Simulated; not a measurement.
This script drives the program, Python API.

The script, `cas_brgehs.py`:
```python
"""Active-space calculation on BrGeHS."""

from dataclasses import dataclass
import warnings

import dft


@dataclass
class Options:
    basis: str = "def2-SVP"


opts = Options()

GEOMETRY = """
S    -0.24430    1.05070   -0.98920
Ge   -0.92960   -0.81010   -0.04740
Br    0.90550   -1.89030    0.81560
H     0.32390    1.58950    0.20070
"""


def main() -> None:
    warnings.simplefilter("ignore", dft.DeckWarning)

    system = dft.Crystal.molecule()
    for line in GEOMETRY.strip().splitlines():
        symbol, *xyz = line.split()
        system = system.atom(symbol, [float(v) for v in xyz])

    calculation = (
        system.calculation()
        .basis(gaussian=opts.basis)  # the orbital basis, by name
        .correlation(active_electrons=4, active_orbitals=5)  # correlation on top of the mean field
    )
    for method in ["sc_nevpt2"]:
        r = (calculation if method is None else calculation.correlation(method)).run(threads=1, backend="cpu").report
        space = r["configurations"]
        state = space["states"][0]
        print(method or "casscf", f"total {r['free_energy_ev'] / 27.211386246:.6f} Ha, active-space state {state['energy']['hartree']:.6f} Ha, mean field {r['reference_energy_ev'] / 27.211386246:.6f} Ha")
        print("  determinants", state["n_determinants"], " natural occupations", [round(n, 3) for n in space["natural_occupations"]])
    print("effectively unpaired electrons, sum of min(n, 2 - n):", round(sum(min(n, 2 - n) for n in space["natural_occupations"]), 3))


if __name__ == "__main__":
    main()
```

It is started by `python cas_brgehs.py`. How long does it take on 1 thread of Arm Neoverse V2, with other jobs on the host, and how much memory does it need?

It took about 24 s, with a peak of 0.36 GiB, for 1 run of the engine.

```console
$ python cas_brgehs.py
sc_nevpt2 total -5045.810748 Ha, active-space state -5045.284542 Ha, mean field -5045.242695 Ha
  determinants 100  natural occupations [1.97, 1.924, 0.058, 0.03, 0.018]
effectively unpaired electrons, sum of min(n, 2 - n): 0.211
```

These settings explore the input space; basis and method may be short of convergence. The geometry is a force-field or estimated start, not a minimum of this method, and the basis set is short of its limit. The active space starts as a window about the frontier orbitals and is then optimised, not chosen by chemistry.
